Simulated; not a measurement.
# MgMnO3: from a guess to a relaxed structure, part 2 of 2

Aim: relax a trial structure of MgMnO3 and see where it ends.

DFT PBE, scalar-relativistic, plane waves, PAW. Earlier steps stand in the parts before.

## (5) Full relaxation

The end of the coarse run is made exact in the group found at a tolerance of 0.06 Å and reduced to its primitive cell.

Contents of input.yaml:

```yaml
crystal:
  lattice:
    - [3.7083142855, 0.0, 0.0]
    - [0.0, 3.7083142855, 0.0]
    - [0.0, 0.0, 3.7083142855]
  atoms:
    - { symbol: Mg, position: [0.5, 0.5, 0.5] }
    - { symbol: Mn, position: [0.0, 0.0, 0.0], spin: 2.54 }
    - { symbol: O, position: [0.5, 0.0, 0.0] }
    - { symbol: O, position: [0.0, 0.5, 0.0] }
    - { symbol: O, position: [0.0, 0.0, 0.5] }
basis:
  ecutwfc: 420
kpoints:
  mp_grid: { grid: [10, 10, 10] }
hamiltonian:
  xc: pbe
scf:
  occupations: { method: gaussian, width: 0.1 }
output:
  forces: true
  stress: true
  eigenvalues: true
  populations: true
  write_density: true
  write_potential: true
  elf: true
  volumetric_format: npy
magnetization:
  spin_polarized: true
relax:
  adjacent_minimum: "off"
  f_tol: 0.01
  max_steps: 80
  cell: { stress_tol: 0.05 }
```

Launch:

```bash
$ dft run input.yaml --threads 1 --pin off --max-ram 2048MiB --backend cpu --events-out ev --progress --plain --runs-dir out
```

Output:

```text
Warning: RAYON_NUM_THREADS=1 ignored (pool sized by the plan → 1); use --threads N
Engine: dft, aarch64-unknown-linux-gnu
Pseudopotentials: kind: paw
Pseudopotential: Mg, paw, valence charge 10, recommended cutoff 420 eV (normal), Mg.paw
Pseudopotential: Mn, paw, valence charge 15, recommended cutoff 420 eV (normal), Mn.paw
Pseudopotential: O, paw, valence charge 6, recommended cutoff 420 eV (normal), O.paw
Functional definition: PBE
  parameter kappa = 0.804
  parameter beta = 0.06672455060314922
  exchange = pbe_x(kappa = kappa, mu = beta*pi^2/3)
  correlation = pbe_c(beta = beta)
Crystal: 5 atoms, lattice volume = 50.995 Å³
Basis set: ecut = 420 eV, 1021 PW (Γ), exchange–correlation on 50×50×50 points (8 copies of the dense FFT grid, shifted against one another)
Bands: 28, of which v1, the nominal top of the filled ones, is band 22 counted from 1 (21 counted from 0)
Symmetry: 48 space group operations
Space group: Pm-3m (ITA 221), of the structure as read, at distance tolerance 3.7e-5 Å
Magnetic group: BNS 221.92 (UNI 1594), of the structure as read, at distance tolerance 3.7e-5 Å
k-points: 56 of 1000
Non-local potential: Mg, projectors of the file, l = 0: 3, l = 1: 2, l = 2: 1
Non-local potential: Mn, projectors of the file, l = 0: 3, l = 1: 2, l = 2: 3, l = 3: 1
Non-local potential: O, projectors of the file, l = 0: 2, l = 1: 2, l = 2: 1
PAW form: soft (Blöchl's): semilocal exchange-correlation on the pseudo side does not see the compensation charge
PAW one-centre angular grid: Mg, 110 points (default); XC on 64 Gauss nodes
PAW one-centre angular grid: Mn, 590 points (default); XC on 64 Gauss nodes
PAW one-centre angular grid: O, 110 points (default); XC on 64 Gauss nodes
Initial density: superposition of atomic densities (chi_scale 0.1, normalization cell, long waves kept (reshape's long-wave potential 0.01 eV rms))
Starting moments: Σ|m| = 2.54 μB on 1 of 5 sites
Initial wavefunctions: pseudopotential atomic-orbital guess
Functional: x = pbe(κ = 0.804, μ = 0.2195149727645171), c = pbe(β = 0.06672455060314922)
SCF iter   1: F=—  HF=-7525.523908 eV  |F-HF|=—  |Δ(HF+E_count)|=         —  Δρ=6.60e-2 (↑6.60e-2 ↓2.95e-2)  dr2=1.90e0  dr2_m=6.20e-1  M=2.978 μB ∫|m|=3.065 μB  β_m=0.30  ethr=3.10e-3  ⟨swp⟩=4.7  Hψ=11173  notcnv=0
Mixer restart at iter 1: flushing history
preconditioner: auto → Kerker (q_TF=auto, 2.652 Å⁻¹)  [metal: Δε(μ)=0.008 eV  Ē_g=11.346 eV  σ=0.100 eV  W_gap=0.05  n_scr=18 (ndim 8)  ℏωp=27.0 eV  f_vac=0.000  D(μ)=2.21/eV (n_scr^D=18)]
spin=Collinear: Kerker preconditioning applied to the charge; magnetization (m = ρ↑ − ρ↓) channel mixes plain (no charge-response kernel on spin).
SCF iter   2: F=—  HF=-7525.652393 eV  |F-HF|=—  |Δ(HF+E_count)|=   1.28e-1  Δρ=4.59e-2 (↑4.59e-2 ↓2.33e-2)  dr2=1.10e0  dr2_m=3.12e-1  M=2.996 μB ∫|m|=3.085 μB  β_m=0.65  ethr=3.10e-3  ⟨swp⟩=2.0  Hψ=4548  notcnv=0  defer=62
SCF iter   3: F=—  HF=-7525.967343 eV  |F-HF|=—  |Δ(HF+E_count)|=   3.15e-1  Δρ=7.47e-3 (↑6.32e-3 ↓7.47e-3)  dr2=1.86e-1  dr2_m=1.20e-3  M=3.009 μB ∫|m|=3.109 μB  β_m=0.75  ethr=2.56e-3  ⟨swp⟩=2.6  Hψ=6098  notcnv=0  defer=158
SCF iter   4: F=—  HF=-7525.935459 eV  |F-HF|=—  |Δ(HF+E_count)|=         —  Δρ=8.00e-3 (↑8.00e-3 ↓4.66e-3)  dr2=6.58e-2  dr2_m=2.18e-3  M=3.000 μB ∫|m|=3.092 μB  β_m=0.75  ethr=4.33e-4  ⟨swp⟩=2.2  Hψ=5285  notcnv=0  defer=161
Mixer restart at iter 4: flushing history
SCF iter   5: F=—  HF=-7525.940533 eV  |F-HF|=—  |Δ(HF+E_count)|=   5.07e-3  Δρ=2.78e-3 (↑2.78e-3 ↓1.94e-3)  dr2=1.74e-2  dr2_m=3.28e-4  M=3.001 μB ∫|m|=3.097 μB  β_m=0.72  ethr=1.53e-4  ⟨swp⟩=2.0  Hψ=5885  notcnv=0  defer=161
SCF iter   6: F=—  HF=-7525.939971 eV  |F-HF|=—  |Δ(HF+E_count)|=   5.62e-4  Δρ=1.72e-3 (↑1.70e-3 ↓1.72e-3)  dr2=7.63e-3  dr2_m=4.13e-5  M=3.000 μB ∫|m|=3.095 μB  β_m=0.86  ethr=4.04e-5  ⟨swp⟩=2.3  Hψ=5555  notcnv=0  defer=161
SCF iter   7: F=—  HF=-7525.940020 eV  |F-HF|=—  |Δ(HF+E_count)|=   4.92e-5  Δρ=6.27e-4 (↑6.27e-4 ↓6.04e-4)  dr2=1.60e-3  dr2_m=3.23e-6  M=3.000 μB ∫|m|=3.097 μB  β_m=0.82  ethr=1.77e-5  ⟨swp⟩=2.1  Hψ=5817  notcnv=0  defer=161
SCF iter   8: F=—  HF=-7525.939608 eV  |F-HF|=—  |Δ(HF+E_count)|=   4.12e-4  Δρ=2.31e-4 (↑2.27e-4 ↓2.31e-4)  dr2=1.67e-4  dr2_m=1.45e-7  M=3.000 μB ∫|m|=3.097 μB  β_m=0.91  ethr=3.72e-6  ⟨swp⟩=2.3  Hψ=4227  notcnv=0  defer=162
SCF iter   9: F=—  HF=-7525.939570 eV  |F-HF|=—  |Δ(HF+E_count)|=   3.81e-5  Δρ=5.43e-5 (↑5.37e-5 ↓5.43e-5)  dr2=7.30e-6  dr2_m=1.96e-8  M=3.000 μB ∫|m|=3.097 μB  β_m=0.95  ethr=3.88e-7  ⟨swp⟩=2.2  Hψ=4740  notcnv=0  defer=162
SCF iter  10: F=—  HF=-7525.940786 eV  |F-HF|=—  |Δ(HF+E_count)|=   1.22e-3  Δρ=7.05e-5 (↑7.05e-5 ↓4.19e-5)  dr2=4.67e-6  dr2_m=2.13e-7  M=3.000 μB ∫|m|=3.096 μB  β_m=0.97  ethr=1.70e-8  ⟨swp⟩=2.0  Hψ=5562  notcnv=0  defer=162
SCF iter  11: F=—  HF=-7525.940785 eV  |F-HF|=—  |Δ(HF+E_count)|=   6.15e-7  Δρ=1.49e-5 (↑1.49e-5 ↓1.29e-5)  dr2=2.61e-7  dr2_m=7.56e-9  M=3.000 μB ∫|m|=3.096 μB  β_m=0.90  ethr=1.09e-8  ⟨swp⟩=2.2  Hψ=4296  notcnv=0  defer=162
SCF iter  12: F=—  HF=-7525.940785 eV  |F-HF|=—  |Δ(HF+E_count)|=   3.27e-8  Δρ=9.91e-6 (↑9.91e-6 ↓7.48e-6)  dr2=1.09e-7  dr2_m=3.43e-9  M=3.000 μB ∫|m|=3.096 μB  β_m=0.95  ethr=6.06e-10  ⟨swp⟩=2.7  Hψ=5089  notcnv=0  defer=162
SCF iter  13: F=—  HF=-7525.940785 eV  |F-HF|=—  |Δ(HF+E_count)|=   1.19e-9  Δρ=2.77e-6 (↑2.77e-6 ↓1.60e-6)  dr2=5.26e-9  dr2_m=5.20e-10  M=3.000 μB ∫|m|=3.096 μB  β_m=0.95  ethr=2.53e-10  ⟨swp⟩=2.4  Hψ=4001  notcnv=0  defer=162
SCF iter  14: F=-7525.940785 eV  HF=-7525.940785 eV  |F-HF|=2.36e-11  |Δ(HF+E_count)|=  4.61e-10  Δρ=5.47e-7 (↑3.41e-7 ↓5.47e-7)  dr2=1.84e-10  dr2_m=2.52e-11  M=3.000 μB ∫|m|=3.096 μB  ethr=1.22e-11  ⟨swp⟩=8.8  Hψ=17888  notcnv=0
the search or the solves at the SCF's close seem to have found levels that the self-consistency loop had missed (the run counts 1). By its estimate they hold under 1e-12 electrons; where the run keeps them, the occupations were computed again with them
SCF 1 converged in 14 iterations: F = -7525.940785 eV  dr2 = 1.84e-10
relax step   1: F+E_penalty+E_count = -7525.94078545 eV  Δ(F+E_penalty+E_count) = +0.000e0 eV  max|allowed force component| = 9.771e-29 eV/Å  Δτ_max = 0.0000 Å  P = -0.430 GPa  Ω = 50.995 Å³  (14 SCF iters, dr2 threshold 1.00e-7 eV, accepted)
[... 14 lines left out ...]
relax step   2: F+E_penalty+E_count = -7525.94122127 eV  Δ(F+E_penalty+E_count) = -4.358e-4 eV  max|allowed force component| = 1.056e-29 eV/Å  Δτ_max = 0.0000 Å  P = -0.166 GPa  Ω = 50.927 Å³  energy of the carried Pulay correction = +3.085e-4 eV  (6 SCF iters, dr2 threshold 4.61e-7 eV, accepted)
[... 12 lines left out ...]
relax step   3: F+E_penalty+E_count = -7525.94143838 eV  Δ(F+E_penalty+E_count) = -2.171e-4 eV  max|allowed force component| = 1.152e-29 eV/Å  Δτ_max = 0.0000 Å  P = -0.003 GPa  Ω = 50.884 Å³  energy of the carried Pulay correction = +5.026e-4 eV  (7 SCF iters, dr2 threshold 6.89e-8 eV, accepted)
[... 12 lines left out ...]
relax step   4: F+E_penalty+E_count = -7525.94121981 eV  Δ(F+E_penalty+E_count) = +2.186e-4 eV  max|allowed force component| = 3.826e-30 eV/Å  Δτ_max = 0.0000 Å  P = -0.019 GPa  Ω = 50.884 Å³  stress off target by 1.92e-2 GPa  SCF on the basis re-selected at this cell (its energy is not comparable with the rows above)  (7 SCF iters)
basis re-selected at this cell: Δ(F+E_penalty+E_count) = +2.186e-4 eV, ΔP = -0.016 GPa vs the last step (what re-selecting the basis moved, of the pressure what is left beyond the Pulay correction that the steps carried, after the strain that the cell walked since its last selection, with what the two solves' SCF thresholds leave and, on support functions, any second-order correction that the steps lacked; it is no measure of the basis error at this ecutwfc). This SCF's stress stands 1.92e-2 GPa from its target on what of the cell is left free (relax.cell.stress_tol is 5.00e-2 GPa) and its largest allowed force component is 3.83e-30 eV/Å (relax.f_tol is 1.00e-2 eV/Å): within both
SCF converged after 7 iterations
Magnetization: 3.0001 μB (23.0000 up, 20.0000 down)
Absolute magnetization: 3.1076 μB (∫|ρ↑−ρ↓|, with the PAW one-centre terms)
Spin contamination: 0.0274 ħ² per cell (⟨S²⟩ above its minimum at these occupations)
Per-site moments (μB) at R_I (Å): [(0.01753889133910225, 1.0808584267748071), (2.2894778854429894, 0.7642823230750896), (0.08612010999191491, 0.7642823230750896), (0.08612010999191518, 0.7642823230750896), (0.08612010999191565, 0.7642823230750896)]
Free energy (F): -7525.941220 eV
Harris-Foulkes:  -7525.941220 eV  (|F-HF|=0.00e0)
Internal energy: -7525.937745 eV  (E = F + TS)
E sigma→0 (E₀):  -7525.939483 eV
Entropy (-TS):   -0.003474 eV (-0.695 meV/atom)
Fermi energy:    9.488331 eV
--- Per-component energies (eV) ---
  E_band       = -629.768018
  E_kinetic    = 903.720764
  E_local      = -4625.643631  (includes V_loc(G=0)·N_el)
  E_nonlocal   = 475.713083
  E_hartree    = 1754.092721
  E_xc         = -364.611391
  E_vxc        = -466.257936  (∫ρ·V_xc dr)
  E_paw        = -2062.192548  (= ΣΔE_a)
  E_vpaw       = -425.493183  (= ΣTr[D̂ρ^β])
  E_aug_tail   = 0.007412  (compensation charges beyond the density's cutoff)
  E_ewald      = -3607.024155
  E_smearing   = -0.003474  (= −TS)
  E_closure    = -0.000000  (closes the sum)
  Σ components = -7525.941220   (vs F -7525.941220, Δ=0.00e0)
--- Forces (eV/Å), atoms counted from 1 ---
  atom   1  Mg     0.00000000     0.00000000     0.00000000
  atom   2  Mn    -0.00000000     0.00000000    -0.00000000
  atom   3  O     -0.00000000     0.00000000    -0.00000000
  atom   4  O      0.00000000    -0.00000000     0.00000000
  atom   5  O     -0.00000000     0.00000000    -0.00000000
  max |Σ_I F_I| component: 2.10e-30 eV/Å
--- Stress (GPa, compression-positive) ---
       -0.019229      -0.000000      -0.000000
       -0.000000      -0.019229       0.000000
       -0.000000       0.000000      -0.019229
  P = ⅓ Tr σ = -0.0192 GPa (-0.192 kbar)
--- Band table (eV; the first three rows and the last of 112) ---
  k-point 0 ↑: bands = ["-72.0293", "-66.6020", "-40.7362", "-40.7362", "-40.7362", "-33.3530", "-33.3530", "-33.3530", "-9.7385", "-7.8946", "-7.8946", "4.5081", "4.5081", "4.5081", "6.8575", "6.8575", "6.8575", "7.6951", "7.6951", "7.6951", "8.2080", "8.2080", "8.2080", "9.3636", "9.3636", "11.4182", "19.1275", "19.1275"]
[... 3 lines left out ...]
--- Relaxed structure (3 steps of the walk, 3 accepted, 1 SCFs on fresh bases) ---
  F+E_penalty+E_count = -7525.94121981 eV   max|allowed force component| = 3.826e-30 eV/Å   (the final SCF, on the basis selected at the relaxed cell)
  cell:  # Å, volume = 50.8838 Å³
    - [3.7056112633943736, -6.419766481290786e-34, -1.6049416203226965e-35]
    - [-6.419766481290786e-34, 3.7056112633943736, 4.012354050806741e-36]
    - [-1.6049416203226965e-35, 4.012354050806741e-36, 3.7056112633943736]
  atoms:
    - { symbol: Mg, position: [0.5, 0.5, 0.5] }
    - { symbol: Mn, position: [1.514784141550751e-36, -1.2983864069215894e-36, -4.598451857988345e-37] }
    - { symbol: O, position: [0.5, -2.163977344291966e-37, 6.22143486662065e-37] }
    - { symbol: O, position: [5.842738831303817e-36, 0.5, 8.114915042767915e-38] }
    - { symbol: O, position: [1.5147841415035158e-36, -7.573920706557134e-37, 0.5] }
--- Löwdin populations: 5 sites ---
  site symbol       q [e]    m [muB]
     0     Mg      8.4151     0.0375
     1     Mn     13.7226     2.5160
     2      O      6.8703     0.1381
     3      O      6.8703     0.1381
     4      O      6.8703     0.1381
  spilling = 0.005847 (of n_electrons = 43.000000)
```

Run time: 48 s. Hardware: 1 thread of Arm Neoverse V1, shared host; peak memory 0.42 GiB.

Relaxation path:

| step | energy from step 1 (eV/cell) | largest force component (eV/Å) | pressure (GPa) | volume (Å³) |
| --- | --- | --- | --- | --- |
| 1 | 0.0000 | 0.0000 | -0.43 | 51.00 |
| 2 | -0.0004 | 0.0000 | -0.17 | 50.93 |
| 3 | -0.0007 | 0.0000 | 0.00 | 50.88 |
| 4 | -0.0004 | 0.0000 | -0.02 | 50.88 |

Step 1 is the start. Step 4 repeats the geometry before it on a plane-wave basis chosen anew for that cell, so its energy need not be comparable with the rows above.

|  | before | after | change |
| --- | --- | --- | --- |
| a (Å) | 3.708 | 3.706 | -0.1 % |
| b (Å) | 3.708 | 3.706 | -0.1 % |
| c (Å) | 3.708 | 3.706 | -0.1 % |
| volume (Å³/atom) | 10.20 | 10.18 | -0.2 % |
| shortest distance (Å) | 1.854 | 1.853 | -0.1 % |
| space group (0.01 Å) | Pm-3m | Pm-3m | same |

Forces and stress were held to the start's 48 operations: a distortion of lower symmetry was not tested.

Per atom:

```
atom  moment in the atom's sphere (μB)  Löwdin electrons
 Mg1                              0.02              8.42
 Mn2                              2.29             13.72
  O3                              0.09              6.87
  O4                              0.09              6.87
  O5                              0.09              6.87
```

The Löwdin counts miss 0.25 of the 43 electrons, which the atomic orbitals do not span, so they are no charges.

Density in a lattice plane of the grid's cell (edges 3.71 and 3.71 Å, at 1.000 of the third edge), which holds Mn and O.

Ten even steps from '0' (0.05 e/Å³) to '9' (28.17 e/Å³):
```
864210000112221100001246
432100000011111000000123
111000000000000000000011
000000000000000000000000
000000000000000000000000
000000000000000000000000
000000000000000000000000
111000000000000000000011
221100000000000000000112
221100000000000000000112
221100000000000000000112
111000000000000000000011
000000000000000000000000
000000000000000000000000
000000000000000000000000
000000000000000000000000
111000000000000000000011
432100000011111000000123
864210000112221100001246
985310000112221100001358
```
Columns run along the first of these edges and rows up along the second, over one cell in 24 and 20 even steps from the bottom left corner. Atoms in the plane (fractional): Mn at (0.00, 1.00), O at (0.50, 0.00), O at (0.00, 0.50).

ELF in the same plane.

Ten even steps from ' ' (0.04) to '@' (0.89):
```
@@@@%%**==..::++%%%%##++==++##%%%%++::..==**%%@@
%%%%##++--..::++##%%%%%%%%%%%%%%##++::..--++##%%
++++==--..  ..==**%%@@@@@@@@@@%%**==..  ..--==++
::::......  ..::==**%%%%%%%%%%**==::..  ......::
--::::::..    ..::--++**##**++--::..    ..::::::
******++==::..    ..::--==--::..    ..::==++****
%%%%%%%%##++::..      ......      ..::++##%%%%%%
####%%%%%%##++::..              ..::++##%%%%%%##
==++##%%@@%%**==..              ..==**%%@@%%##++
::==**%%@@%%##==::              ::==##%%@@%%**==
==++##%%@@%%**==..              ..==**%%@@%%##++
####%%%%%%##++::..              ..::++##%%%%%%##
%%%%%%%%##++::..      ......      ..::++##%%%%%%
******++==::..    ..::--==--::..    ..::==++****
--::::::..    ..::--++**##**++--::..    ..::::::
::::......  ..::==**%%%%%%%%%%**==::..  ......::
++++==--..  ..==**%%@@@@@@@@@@%%**==..  ..--==++
%%%%##++--..::++##%%%%%%%%%%%%%%##++::..--++##%%
@@@@%%**==..::++%%%%##++==++##%%%%++::..==**%%@@
@@@@%%##==..--**%%%%**--::--**%%%%**--..==##%%@@
```
Columns run along the first of these edges and rows up along the second, over one cell in 24 and 20 even steps from the bottom left corner. Atoms in the plane (fractional): Mn at (0.00, 1.00), O at (0.50, 0.00), O at (0.00, 0.50).

Both are smooth fields of the valence electrons: close to the nuclei they are not physical.

Spin density (up less down) in a lattice plane of the grid's cell (edges 3.71 and 3.71 Å, at 1.000 of the third edge), which holds Mn and O.

Ten even steps from ' ' (-0.14 e/Å³) to '@' (5.87 e/Å³):
```
##**==::                                  ::==**
----::..                                  ..::--
  ....                                      ....
                                                
                                                
                                                
                                                
                                                
                                                
                                                
                                                
                                                
                                                
                                                
                                                
                                                
  ....                                      ....
----::..                                  ..::--
##**==::                                  ::==**
@@%%++::                                  ::++%%
```
Columns run along the first of these edges and rows up along the second, over one cell in 24 and 20 even steps from the bottom left corner. Atoms in the plane (fractional): Mn at (0.00, 1.00), O at (0.50, 0.00), O at (0.00, 0.50).

The highest ELF values outside the cores: 0.84 beside O, off the lines to its neighbours, 0.6 Å from O.

## (6) Outcome

The summary covers parts 1 to 2. Changes of volume or cell count from the first structure of part 1.

| quantity | value |
| --- | --- |
| symmetry at the end (tolerance 0.05 Å) | space group Pm-3m (No. 221) |
| conventional cell | a = 3.706 Å, b = 3.706 Å, c = 3.706 Å, α = 90.00°, β = 90.00°, γ = 90.00° |
| volume | 10.18 Å³/atom |
| energy over the elements (uncorrected; H, N, O, F and Cl as molecules) | -1.67 eV/atom |
| gap on the mesh | none (metal) |
| total moment | 3.00 μB/cell |

In words: The space group Pm-3m (No. 221) is kept, and the volume per atom shrinks by 12.8 % from the first guess. A negative formation energy is needed for stability but isn't enough; other structures and compounds were not set against it here. No finished test with a distortion of lower symmetry is shown, so the end may be a saddle point. With one magnetic atom in the cell only ferromagnetic order fits, and no U was applied, so an antiferromagnetic state was not tested. Without a U such compounds often come out metallic though many are antiferromagnetic insulators. Other magnetic orders were not searched.
